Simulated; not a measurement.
# YTe (element-swapped structure): how the settings move a relaxation, part 3 of 3

How sensitive is a relaxation of YTe (element-swapped structure) to its settings? A reference run comes first, then four runs with altered input.

Reference level DFT PBE, plane waves, PAW, scalar-relativistic, no spin polarisation. Earlier steps stand in the parts before.

**5. What went wrong**

The relaxation ended unconverged: on a basis chosen afresh at the relaxed cell, the thresholds were not met. Its message: «variable-cell relaxation did not converge after 40 `relax_step` rows, as none of its last 13 fresh-basis SCF(s) at a relaxed cell met both thresholds with a finite energy. The last misses `relax.cell.stress_tol`: largest allowed force component 6.31e-30 eV/Å (`relax.f_tol` 1.00e-2 eV/Å) ...»

In the input, basis.ecutwfc is 200 eV. The residual comes back each time the basis is chosen anew, a sign of basis-set (Pulay) error or of a tolerance that is too tight.

Fix: set basis.ecutwfc to 420.

**6. Changing settings: mp_grid.grid [6, 6, 6], occupations.method methfessel_paxton, occupations.width 0.025**

Contents of input.yaml:

```yaml
crystal:
  lattice:
    - [3.986392, 0.0, 0.0]
    - [0.0, 3.986392, 0.0]
    - [0.0, 0.0, 3.986392]
  atoms:
    - { symbol: Te, position: [0.0, 0.0, 0.0] }
    - { symbol: "Y", position: [0.5, 0.5, 0.5] }
  symmetry: { tolerance: 0.0003 }
kpoints:
  mp_grid: { grid: [6, 6, 6], shift: [0, 0, 0] }
magnetization:
  spin_polarized: false
scf:
  occupations: { method: methfessel_paxton, width: 0.025 }
hamiltonian:
  pseudopotentials: { kind: paw }
  xc: pbe
basis:
  ecutwfc: 420
output:
  forces: true
  stress: true
  eigenvalues: true
relax:
  max_steps: 40
  cell: {}
```

Launch:

```
dft run input.yaml --threads 1 --pin off --max-ram 2560MiB --backend cpu --events-out ev --progress --plain --runs-dir out
```

Standard output, cut to the lines that bear on the results:

```text
Warning: RAYON_NUM_THREADS=1 ignored (pool sized by the plan → 1); use --threads N
[...]
Pseudopotentials: kind: paw
Pseudopotential: Te, paw, valence charge 16, recommended cutoff 420 eV (normal), Te.paw
Pseudopotential: Y, paw, valence charge 11, recommended cutoff 420 eV (normal), Y.paw
Functional definition: PBE
[...]
Crystal: 2 atoms, lattice volume = 63.349 Å³
[...]
  cell:  # Å, volume = 54.2789 Å³
    - [3.7862589665736683, -1.1876567990387953e-33, 1.5327192474081751e-33]
    - [-1.2518544638517031e-33, 3.7862589665736683, -2.5679065925163143e-34]
    - [1.661114577033991e-33, -2.5679065925163143e-34, 3.7862589665736683]
  atoms:
    - { symbol: Te, position: [2.2646535048021287e-35, -2.8182354726426484e-35, 2.0130253375963995e-36] }
    - { symbol: Y, position: [0.49999999999999994, 0.49999999999999994, 0.49999999999999994] }
```

It took 9.5 s on 1 thread of an x86-64 CPU, shared host; peak memory 0.47 GiB.

Changing the k-point mesh and smearing moves the energy by -13.1 meV/atom (σ→0 values), and the final volume goes from 54.34 to 54.28 Å³. More than one kind of setting changed, and this run alone doesn't tell their shares apart. Cost: 24 SCF cycles against 17, 9.5 s against 5 s.

**7. Changed: symmetry.detect false, xc_grid 2, f_tol 0.005, max_displacement 0.3, tolerance left out**

Contents of input.yaml:

```yaml
crystal:
  lattice:
    - [3.986392, 0.0, 0.0]
    - [0.0, 3.986392, 0.0]
    - [0.0, 0.0, 3.986392]
  atoms:
    - { symbol: Te, position: [0.0, 0.0, 0.0] }
    - { symbol: "Y", position: [0.5, 0.5, 0.5] }
  symmetry: { detect: false }
kpoints:
  mp_grid: { grid: [5, 5, 5], shift: [0, 0, 0] }
magnetization:
  spin_polarized: false
scf:
  occupations: { method: fermi_dirac, width: 0.0367 }
hamiltonian:
  pseudopotentials: { kind: paw }
  xc: pbe
basis:
  ecutwfc: 420
  xc_grid: 2
output:
  forces: true
  stress: true
  eigenvalues: true
relax:
  max_steps: 40
  cell: {}
  f_tol: 0.005
  max_displacement: 0.3
```

Launch:

```
dft run input.yaml --threads 1 --pin off --max-ram 2560MiB --backend cpu --events-out ev --progress --plain --runs-dir out
```

Standard output, cut to the lines that bear on the results:

```text
Warning: RAYON_NUM_THREADS=1 ignored (pool sized by the plan → 1); use --threads N
the start keeps a symmetry that the run doesn't impose, so 2 atoms are moved at random by 1.00e-2 Å, to let the relaxation leave a saddle point. relax.escape_saddle: false keeps them in place
[...]
[... 4 set-up lines as earlier in the session ...]
[...]
Crystal: 2 atoms, lattice volume = 63.349 Å³
[...]
WARN: the relaxation ended near the 48 symmetry operations of its rattled start. A stable structure does so, and so can a saddle point along a move or strain that wasn't checked. `relax.random_displacement` or `relax.escape_saddle: true` tries the moves, and a distorted `crystal.lattice` a strain
[...]
--- Relaxed structure (4 steps of the walk, 4 accepted, 1 SCFs on fresh bases) ---
  F+E_penalty+E_count = -10830.99083694 eV   max|allowed force component| = 9.566e-5 eV/Å   (the final SCF, on the basis selected at the relaxed cell)
  cell:  # Å, volume = 54.3554 Å³
    - [3.788038018709864, 1.759697606902286e-5, 6.020704054962893e-6]
    - [1.759697606902286e-5, 3.7880339178148987, 0.00011728790678432679]
    - [6.020704054962893e-6, 0.00011728790678432679, 3.7880375784695235]
  atoms:
    - { symbol: Te, position: [0.0003475021495554473, -0.00010755971444048272, 0.00028043363990933203] }
    - { symbol: Y, position: [0.5003470015787413, 0.4998817734277159, 0.5002770632530098] }
```

Wall time 49 s (1 thread of an x86-64 CPU, shared host); peak memory 0.53 GiB.

With the changed use of symmetry, convergence setting and walk settings the energy agrees within 0.5 meV/atom.

**8. Side by side**

This closing draws on all 3 parts.

```
                                                                                       run         ending         energy change  pressure (GPa)  gap (eV)  force (eV/Å)  cycles   time
                                                                                 reference      converged                     0             0.0      0.00          0.00      17    5 s
                                                                 1: mp_grid.grid [2, 2, 2]      converged       +338.6 meV/atom             0.0      0.00          0.00      31  7.6 s
                                                     2: dispersion d3bjatm, ecutwfc 200 eV  not converged                     -               -         -             -     209   31 s
  3: mp_grid.grid [6, 6, 6], occupations.method methfessel_paxton, occupations.width 0.025      converged  -13.1 meV/atom (σ→0)             0.0      0.00          0.00      24  9.5 s
4: symmetry.detect false, xc_grid 2, f_tol 0.005, max_displacement 0.3, tolerance left out      converged          0.0 meV/atom             0.0      0.00          0.00      26   49 s
```

Times don't compare one to one where runs were asked for different outputs or read a saved state (see the inputs); cycles may leave out searches for a lower state.

What this shows: 1 of the 4 altered inputs did not end normally.

Caveats on the reference run: it is run without spin, though an odd electron count or open d shells could carry moments; its mesh is coarse for a cell with so small a gap or none.
